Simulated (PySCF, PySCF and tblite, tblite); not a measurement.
# C₆H₇FO: conformers and averaged spectra, part 2 of 2

PySCF and tblite. Atoms count from 0. The steps go on from the part before.

## 6. Couplings, conformer 1: B3LYP/pcJ-1+6-31G*

What the job is given:

```
{"job": {"xc": "B3LYP", "basis": {"default": "6-31G*", "H": "pcJ-1", "F": "pcJ-1"}, "nuclei": ["H", "F", "P", "Si", "B"], "kind": "j"}, "charge": 0, "multiplicity": 1}
C      2.459548     0.431023     1.032794
C      1.188593     0.107046     0.809376
C      0.558398    -1.203633     0.886314
C     -0.730634    -1.072427     0.585324
C     -1.005458     0.366994     0.262991
C     -1.467564     0.572638    -1.189877
F     -2.737657     0.088396    -1.350145
O      0.230811     1.029866     0.457575
H      3.170441    -0.321150     1.314984
H      2.802054     1.444205     0.941743
H      1.091296    -2.095650     1.151617
H     -1.498346    -1.819556     0.535208
H     -1.763160     0.806679     0.928771
H     -0.817822     0.034304    -1.887207
H     -1.484914     1.639255    -1.431626
```

What it wrote:

```text
coarse grid: 13032 points
cycle   1  E = -407.8184771074  dE =  1.257e+00  |g| = 7.271e-01  |ddm| = 3.637e+00
cycle   2  E = -407.7243223208  dE =  9.415e-02  |g| = 1.037e+00  |ddm| = 1.290e+00
cycle   3  E = -407.9163756024  dE = -1.921e-01  |g| = 1.229e-01  |ddm| = 8.163e-01
cycle   4  E = -407.9195912397  dE = -3.216e-03  |g| = 5.145e-02  |ddm| = 1.558e-01
cycle   5  E = -407.9201683304  dE = -5.771e-04  |g| = 2.206e-02  |ddm| = 6.181e-02
cycle   6  E = -407.9202890860  dE = -1.208e-04  |g| = 4.775e-03  |ddm| = 2.305e-02
cycle   7  E = -407.9202941321  dE = -5.046e-06  |g| = 1.840e-03  |ddm| = 5.333e-03
final grid: 127664 points
cycle   8  E = -407.8742547075  dE = -6.793e-05  |g| = 8.086e-03  |ddm| = 2.669e-02
cycle   9  E = -407.8742382886  dE =  1.642e-05  |g| = 1.237e-02  |ddm| = 1.486e-02
cycle  10  E = -407.8742684687  dE = -3.018e-05  |g| = 1.534e-03  |ddm| = 9.346e-03
cycle  11  E = -407.8742689943  dE = -5.256e-07  |g| = 3.520e-04  |ddm| = 1.711e-03
cycle  12  E = -407.8742690128  dE = -1.852e-08  |g| = 2.070e-04  |ddm| = 4.469e-04
cycle  13  E = -407.8742690223  dE = -9.522e-09  |g| = 3.379e-05  |ddm| = 1.848e-04
cycle  14  E = -407.8742690225  dE = -2.464e-10  |g| = 1.743e-05  |ddm| = 4.675e-05
converged SCF energy = -407.8742690225

Indirect spin-spin couplings (Hz)
  i      j    bonds     total        FC       PSO       DSO        SD
  6 F    8 H    6      0.283     0.457     0.650    -0.840     0.015
  6 F    9 H    6     -0.228    -0.048     0.625    -0.790    -0.015
  6 F   10 H    5     -0.286    -0.177     0.871    -0.963    -0.018
  6 F   11 H    4      1.630     1.311    -0.144     0.564    -0.100
  6 F   12 H    3      4.491     3.621     1.224     0.188    -0.542
  6 F   13 H    2     53.676    47.854    10.317    -1.120    -3.374
  6 F   14 H    2     51.933    46.192    10.334    -1.204    -3.389
  8 H    9 H    2     -3.833    -3.213     2.979    -3.598         -
  8 H   10 H    4     -0.172    -0.459    -0.589     0.876         -
  8 H   11 H    5      0.920     1.328     0.774    -1.183         -
  8 H   12 H    5     -2.854    -2.369     0.899    -1.384         -
  8 H   14 H    6     -0.365    -0.032     0.627    -0.961         -
  9 H   10 H    4     -1.235    -0.596     1.086    -1.726         -
  9 H   11 H    5      1.558     2.093     0.990    -1.525         -
  9 H   12 H    5     -2.958    -2.594     0.711    -1.075         -
 10 H   11 H    3      6.363     6.917     0.544    -1.098         -
 10 H   12 H    4     -3.026    -2.353     1.201    -1.874         -
 11 H   12 H    3      2.794     2.908     0.453    -0.567         -
 11 H   13 H    4     -0.251    -0.199     0.144    -0.196         -
 11 H   14 H    4     -0.796    -0.264     1.250    -1.782         -
 12 H   13 H    3     10.191    11.048     1.783    -2.641         -
 12 H   14 H    3      4.257     4.228     0.173    -0.144         -
 13 H   14 H    2     -8.788    -8.223     1.437    -2.003         -
```

It took 24 s on 1 thread of Arm Neoverse V2, shared host; peak memory 0.85 GiB.

This run: HOMO -5.85 eV, LUMO -0.72 eV; dipole 1.17 D.

## 7. Couplings, conformer 2: B3LYP/pcJ-1+6-31G*

What the job is given:

```
{"job": {"xc": "B3LYP", "basis": {"default": "6-31G*", "H": "pcJ-1", "F": "pcJ-1"}, "nuclei": ["H", "F", "P", "Si", "B"], "kind": "j"}, "charge": 0, "multiplicity": 1}
C      2.507621    -0.698151    -0.374480
C      1.321546    -0.202252    -0.029649
C      0.754202    -0.056807     1.303686
C     -0.457871     0.479324     1.189973
C     -0.755264     0.702156    -0.264703
C     -1.983832    -0.093817    -0.730950
F     -2.497364     0.433345    -1.884716
O      0.415287     0.277109    -0.941002
H      3.188278    -1.052262     0.375342
H      2.812376    -0.750048    -1.402346
H      1.272927    -0.344634     2.197054
H     -1.158838     0.731178     1.961903
H     -0.934189     1.762217    -0.500052
H     -2.780365    -0.047668     0.018762
H     -1.708929    -1.131703    -0.940733
```

What it wrote:

```text
coarse grid: 13032 points
cycle   1  E = -407.8096500179  dE =  1.271e+00  |g| = 7.514e-01  |ddm| = 3.630e+00
cycle   2  E = -407.6863111854  dE =  1.233e-01  |g| = 1.126e+00  |ddm| = 1.485e+00
cycle   3  E = -407.9146284359  dE = -2.283e-01  |g| = 1.353e-01  |ddm| = 9.832e-01
cycle   4  E = -407.9185562991  dE = -3.928e-03  |g| = 5.525e-02  |ddm| = 1.683e-01
cycle   5  E = -407.9192150077  dE = -6.587e-04  |g| = 2.447e-02  |ddm| = 6.654e-02
cycle   6  E = -407.9193638726  dE = -1.489e-04  |g| = 5.109e-03  |ddm| = 2.548e-02
cycle   7  E = -407.9193694225  dE = -5.550e-06  |g| = 2.062e-03  |ddm| = 5.891e-03
final grid: 127664 points
cycle   8  E = -407.8726065855  dE = -6.460e-05  |g| = 7.634e-03  |ddm| = 2.384e-02
cycle   9  E = -407.8725894795  dE =  1.711e-05  |g| = 1.197e-02  |ddm| = 1.448e-02
cycle  10  E = -407.8726189792  dE = -2.950e-05  |g| = 1.640e-03  |ddm| = 9.581e-03
cycle  11  E = -407.8726196154  dE = -6.363e-07  |g| = 3.212e-04  |ddm| = 1.855e-03
cycle  12  E = -407.8726196283  dE = -1.288e-08  |g| = 2.232e-04  |ddm| = 4.661e-04
cycle  13  E = -407.8726196398  dE = -1.150e-08  |g| = 3.424e-05  |ddm| = 2.096e-04
cycle  14  E = -407.8726196401  dE = -2.567e-10  |g| = 1.640e-05  |ddm| = 4.531e-05
converged SCF energy = -407.8726196401

Indirect spin-spin couplings (Hz)
  i      j    bonds     total        FC       PSO       DSO        SD
  6 F   10 H    5      2.537     2.520     1.006    -1.191     0.202
  6 F   11 H    4     -1.406    -1.262     0.754    -0.920     0.021
  6 F   12 H    3     21.360    20.405     1.136     0.501    -0.682
  6 F   13 H    2     54.040    48.848     9.877    -1.153    -3.532
  6 F   14 H    2     54.242    48.828     9.898    -1.097    -3.387
  8 H    9 H    2     -3.784    -3.161     2.974    -3.598         -
  8 H   10 H    4     -0.172    -0.461    -0.588     0.877         -
  8 H   11 H    5      0.892     1.301     0.786    -1.196         -
  8 H   12 H    5     -3.157    -2.675     0.895    -1.377         -
  9 H   10 H    4     -1.231    -0.594     1.090    -1.727         -
  9 H   11 H    5      1.513     2.049     1.001    -1.537         -
  9 H   12 H    5     -3.302    -2.941     0.706    -1.066         -
  9 H   13 H    6     -0.206     0.128     0.698    -1.032         -
 10 H   11 H    3      6.238     6.802     0.556    -1.119         -
 10 H   12 H    4     -3.739    -3.070     1.188    -1.857         -
 10 H   13 H    5     -0.163     0.160     0.618    -0.941         -
 10 H   14 H    5     -0.231     0.074     0.528    -0.832         -
 11 H   12 H    3      3.208     3.333     0.494    -0.619         -
 11 H   13 H    4      0.554     0.113    -0.880     1.321         -
 11 H   14 H    4     -0.255     0.014     0.636    -0.905         -
 12 H   13 H    3      0.445     0.596     0.548    -0.700         -
 12 H   14 H    3      6.314     7.135     1.729    -2.550         -
 13 H   14 H    2    -10.885   -10.299     1.451    -2.037         -
```

Run time: 24 s. Hardware: 1 thread of Arm Neoverse V2, shared host; peak memory 0.85 GiB.

In short: HOMO -5.85 eV, LUMO -0.79 eV; dipole 3.11 D.

## 8. Couplings, conformer 3: B3LYP/pcJ-1+6-31G*

What the job is given:

```
{"job": {"xc": "B3LYP", "basis": {"default": "6-31G*", "H": "pcJ-1", "F": "pcJ-1"}, "nuclei": ["H", "F", "P", "Si", "B"], "kind": "j"}, "charge": 0, "multiplicity": 1}
C      2.527912     0.533957    -0.391871
C      1.314159     0.153863    -0.001384
C      0.836752    -1.189131     0.296528
C     -0.443861    -1.115237     0.647364
C     -0.884400     0.317747     0.562730
C     -2.005374     0.535895    -0.466710
F     -1.737258    -0.127958    -1.633968
O      0.280615     1.036304     0.198370
H      3.307416    -0.191057    -0.524123
H      2.755736     1.565119    -0.584526
H      1.457535    -2.060772     0.228335
H     -1.118561    -1.902582     0.921336
H     -1.251405     0.706541     1.525548
H     -2.088217     1.598483    -0.711636
H     -2.955465     0.146817    -0.087905
```

What it wrote:

```text
coarse grid: 13032 points
cycle   1  E = -407.8094740666  dE =  1.269e+00  |g| = 7.500e-01  |ddm| = 3.639e+00
cycle   2  E = -407.6870391167  dE =  1.224e-01  |g| = 1.123e+00  |ddm| = 1.491e+00
cycle   3  E = -407.9152241102  dE = -2.282e-01  |g| = 1.302e-01  |ddm| = 9.735e-01
cycle   4  E = -407.9187251052  dE = -3.501e-03  |g| = 5.726e-02  |ddm| = 1.656e-01
cycle   5  E = -407.9194469623  dE = -7.219e-04  |g| = 2.365e-02  |ddm| = 6.738e-02
cycle   6  E = -407.9195839130  dE = -1.370e-04  |g| = 5.325e-03  |ddm| = 2.450e-02
cycle   7  E = -407.9195902448  dE = -6.332e-06  |g| = 2.023e-03  |ddm| = 6.136e-03
final grid: 127664 points
cycle   8  E = -407.8728181898  dE = -6.538e-05  |g| = 7.942e-03  |ddm| = 2.735e-02
cycle   9  E = -407.8728011853  dE =  1.700e-05  |g| = 1.226e-02  |ddm| = 1.451e-02
cycle  10  E = -407.8728315029  dE = -3.032e-05  |g| = 1.649e-03  |ddm| = 9.352e-03
cycle  11  E = -407.8728321378  dE = -6.349e-07  |g| = 3.426e-04  |ddm| = 1.884e-03
cycle  12  E = -407.8728321548  dE = -1.703e-08  |g| = 2.018e-04  |ddm| = 4.287e-04
cycle  13  E = -407.8728321639  dE = -9.054e-09  |g| = 3.701e-05  |ddm| = 1.927e-04
cycle  14  E = -407.8728321642  dE = -3.068e-10  |g| = 1.804e-05  |ddm| = 4.933e-05
converged SCF energy = -407.8728321642

Indirect spin-spin couplings (Hz)
  i      j    bonds     total        FC       PSO       DSO        SD
  6 F    8 H    6     -0.383    -0.104     0.288    -0.553    -0.014
  6 F    9 H    6     -0.306    -0.164     0.305    -0.452     0.005
  6 F   10 H    5     -0.382    -0.116     0.305    -0.619     0.047
  6 F   11 H    4      0.266    -0.026     0.671    -0.132    -0.247
  6 F   12 H    3     27.493    29.538     0.100    -1.906    -0.239
  6 F   13 H    2     54.471    49.258     9.739    -1.042    -3.484
  6 F   14 H    2     52.450    47.171     9.820    -1.086    -3.453
  8 H    9 H    2     -3.734    -3.117     2.965    -3.582         -
  8 H   10 H    4     -0.178    -0.471    -0.608     0.900         -
  8 H   11 H    5      0.906     1.316     0.780    -1.190         -
  8 H   12 H    5     -3.022    -2.531     0.922    -1.412         -
  8 H   13 H    6     -0.246     0.099     0.656    -1.001         -
  9 H   10 H    4     -1.236    -0.601     1.076    -1.712         -
  9 H   11 H    5      1.522     2.058     1.003    -1.539         -
  9 H   12 H    5     -3.117    -2.749     0.732    -1.100         -
  9 H   14 H    6     -0.250     0.090     0.754    -1.094         -
 10 H   11 H    3      6.315     6.873     0.520    -1.079         -
 10 H   12 H    4     -3.496    -2.815     1.220    -1.902         -
 10 H   13 H    5      0.183     0.685     1.070    -1.572         -
 10 H   14 H    5     -0.315     0.098     0.870    -1.283         -
 11 H   12 H    3      2.940     3.070     0.523    -0.653         -
 11 H   13 H    4     -0.833    -0.309     1.224    -1.748         -
 11 H   14 H    4      0.252     0.027    -0.468     0.693         -
 12 H   13 H    3      0.971     0.990     0.300    -0.319         -
 12 H   14 H    3      2.122     1.912    -0.110     0.319         -
 13 H   14 H    2    -10.480    -9.859     1.563    -2.184         -
```

Wall time 24 s (1 thread of Arm Neoverse V2, shared host); peak memory 0.88 GiB.

This run: HOMO -5.74 eV, LUMO -0.61 eV; dipole 2.35 D.

## 9. Boltzmann average: properties at PBE0/pcSseg-1

What the job is given:

```
{"job": {"study": "conf", "smiles": "C=C1C=C[C@H](CF)O1", "search": {"seed": 7510, "n_embed": 60, "ff_keep": 14, "window": 3.0, "nmax": 9, "temps": [250, 273.15, 298.15, 323.15, 373.15], "t_ref": 298.15, "order": 0.001}, "level": {"nmr": {"xc": "PBE0", "basis": "pcSseg-1"}, "j": {"xc": "B3LYP", "basis": {"default": "6-31G*", "H": "pcJ-1", "F": "pcJ-1"}, "nuclei": ["H", "F", "P", "Si", "B"]}}, "kind": "conf"}, "charge": 0, "multiplicity": 1}
C      2.459548     0.431023     1.032794
C      1.188593     0.107046     0.809376
C      0.558398    -1.203633     0.886314
C     -0.730634    -1.072427     0.585324
C     -1.005458     0.366994     0.262991
C     -1.467564     0.572638    -1.189877
F     -2.737657     0.088396    -1.350145
O      0.230811     1.029866     0.457575
H      3.170441    -0.321150     1.314984
H      2.802054     1.444205     0.941743
H      1.091296    -2.095650     1.151617
H     -1.498346    -1.819556     0.535208
H     -1.763160     0.806679     0.928771
H     -0.817822     0.034304    -1.887207
H     -1.484914     1.639255    -1.431626
```

What it wrote:

```text
conformer  sym    E(xTB)   E(DFT)   G(298.15 K)  weight  dipole/D
    1     C1      0.000    0.000    0.000   0.6777    1.121
    2     C1      1.151    1.183    1.113   0.1035    3.131
    3     C1      1.408    0.638    0.670   0.2188    2.403

mean shielding (ppm) by class
class atoms           250 K   273.15 K   298.15 K   323.15 K   373.15 K
  0 C  0             99.771     99.752     99.733     99.716     99.685
  1 C  1             13.065     13.062     13.059     13.058     13.056
  2 C  2             51.734     51.672     51.612     51.558     51.468
  3 C  3             43.274     43.421     43.564     43.691     43.907
  4 C  4             96.148     96.049     95.953     95.866     95.718
  5 C  5             98.677     98.671     98.662     98.652     98.633
  6 F  6            429.036    428.707    428.379    428.078    427.552
  7 O  7            187.803    187.496    187.197     186.93    186.477
  8 H  8             27.418     27.417     27.417     27.416     27.415
  9 H  9             27.139     27.137     27.135     27.133     27.129
 10 H  10             25.34      25.34      25.34      25.34     25.341
 11 H  11            25.106     25.121     25.135     25.148     25.169
 12 H  12            26.306     26.306     26.305     26.304     26.303
 13 H  13            27.245     27.231     27.218     27.207     27.189
 14 H  14            26.837     26.847     26.857     26.865     26.879
```

The search (ETKDG and KDG, MMFF94s, GFN2-xTB) embedded 60 structures, kept 3 distinct ones after the force field and 3 after xTB; 3 were carried on (window 3.0 kcal/mol at the search's own energies). Energies: PBE0/pcSseg-1 with D3(BJ).

Conformer by conformer (298 K):

```tsv
no.	group	mirror pair	ΔE xTB	ΔE DFT	ΔG	weight (%)	μ (D)	O7–C4–C5–F6 (°)	A, B, C (GHz)
1	C1	no	0.00	0.00	0.00	67.8	1.12	-172	5.53, 1.29, 1.12
2	C1	no	1.15	1.18	1.11	10.3	3.13	-83	4.63, 1.37, 1.13
3	C1	no	1.41	0.64	0.67	21.9	2.40	72	3.91, 1.58, 1.46
```

Energies in kcal/mol. ΔG holds xTB vibrations and rotation, symmetry numbers and mirror pairs.

Weights (%) by temperature:

```tsv
no.	250 K	273 K	298 K	323 K	373 K
1	73.0	70.3	67.8	65.5	61.7
3	19.3	20.7	21.9	22.9	24.5
2	7.7	9.0	10.3	11.6	13.8
```

Other ways of weighting, at the same temperature:

```tsv
scheme	1	3	2	mean μ (D)
DFT free energy	68	22	10	1.61
DFT energy, symmetry counted	68	23	9	1.60
DFT energy alone	68	23	9	1.60
xTB energy, symmetry counted	81	8	12	1.45
xTB free energy	80	7	13	1.47
lowest conformer only	100	0	0	1.12
equal weights	33	33	33	2.22
conformers found from three starts alone	76	24	0	1.43
```

Shifts against references run at the same level ($^{1}$H TMS 31.72, $^{13}$C TMS 186.9, $^{19}$F CFCl3 170.9, $^{17}$O H2O 336.1 ppm of shielding), by class of atoms, at 298 K:

```tsv
atoms	environment	no. 1	no. 3	no. 2	average
C1	alkene carbon bearing oxygen	173.8	174.2	173.6	173.9
C3	alkene CH	145.1	140.1	138.9	143.4
C2	alkene CH	134.6	136.8	137.0	135.3
C4	allylic sp3 CH bonded to O	89.9	92.8	94.4	91.0
C5	sp3 CH2 bonded to F	88.3	87.2	90.1	88.3
C0	β carbon of an enol-ether or enamine type C=C	87.0	87.4	88.1	87.2
H11	hydrogen on an alkene CH	6.75	6.31	6.08	6.58
H10	hydrogen on an alkene CH	6.38	6.41	6.32	6.38
H12	hydrogen on an allylic sp3 CH bonded to O	5.43	5.21	5.68	5.41
H14	hydrogen on an sp3 CH2 bonded to F	4.98	4.57	4.65	4.86
H9	hydrogen on a β carbon of an enol-ether or enamine type C=C	4.56	4.62	4.66	4.58
H13	hydrogen on an sp3 CH2 bonded to F	4.30	5.06	4.58	4.50
H8	hydrogen on a β carbon of an enol-ether or enamine type C=C	4.29	4.31	4.33	4.30
F6	fluorine on an sp3 carbon	-260.6	-255.5	-240.6	-257.4
O7	ether oxygen	145.3	155.4	158.5	148.9
```

Couplings (Hz, B3LYP/pcJ-1+6-31G*; one pair named for each class), from conformers that hold 100 % of the weight:

```tsv
pair	bonds	no. 1	no. 3	no. 2	average
F6–H13	2	53.7	54.5	54.0	53.9
F6–H14	2	51.9	52.5	54.2	52.3
H13–H14	2	-8.8	-10.5	-10.9	-9.4
H8–H9	2	-3.8	-3.7	-3.8	-3.8
F6–H12	3	4.5	27.5	21.4	11.3
H12–H13	3	10.2	1.0	0.4	7.2
H10–H11	3	6.4	6.3	6.2	6.3
H12–H14	3	4.3	2.1	6.3	4.0
H11–H12	3	2.8	2.9	3.2	2.9
H10–H12	4	-3.0	-3.5	-3.7	-3.2
H9–H10	4	-1.2	-1.2	-1.2	-1.2
F6–H11	4	1.6	0.3	-1.4	1.0
H11–H14	4	-0.8	0.2	-0.3	-0.5
```

Effective distances for nuclear Overhauser effects, ⟨r⁻⁶⟩^(−1/6) over all pairs of two classes (Å): H13···H14 1.80; H8···H9 1.84; H12···H14 2.52; H10···H11 2.67; H11···H12 2.67; H8···H10 2.74; H12···H13 2.84; H11···H13 3.12.

## 10. What came out

This closing draws on all 2 parts.

```
                                quantity                                                value
                              conformers  3; the first in weight is no. 1 (C1), 68 % at 298 K
                 root-mean-square dipole                                               1.77 D
averaged $^{13}$C shifts (PBE0/pcSseg-1)            173.9, 143.4, 135.3, 91.0, 88.3, 87.2 ppm
 averaged $^{1}$H shifts (PBE0/pcSseg-1)         6.58, 6.38, 5.41, 4.86, 4.58, 4.50, 4.30 ppm
averaged $^{19}$F shifts (PBE0/pcSseg-1)                                           -257.4 ppm
```

**Reading.** Conformer 1 leads with 68 % at 298 K, and its share goes from 73 % at 250 K to 62 % at 373 K. Among conformers over 5 %, H13 differs by 0.76 ppm, while the average moves by 0.06 ppm from 250 to 373 K. Among vicinal couplings, F6–H12 differs most between the conformers listed (4.5 for no. 1, 27.5 for no. 3, 21.4 for no. 2; average 11.3 Hz).
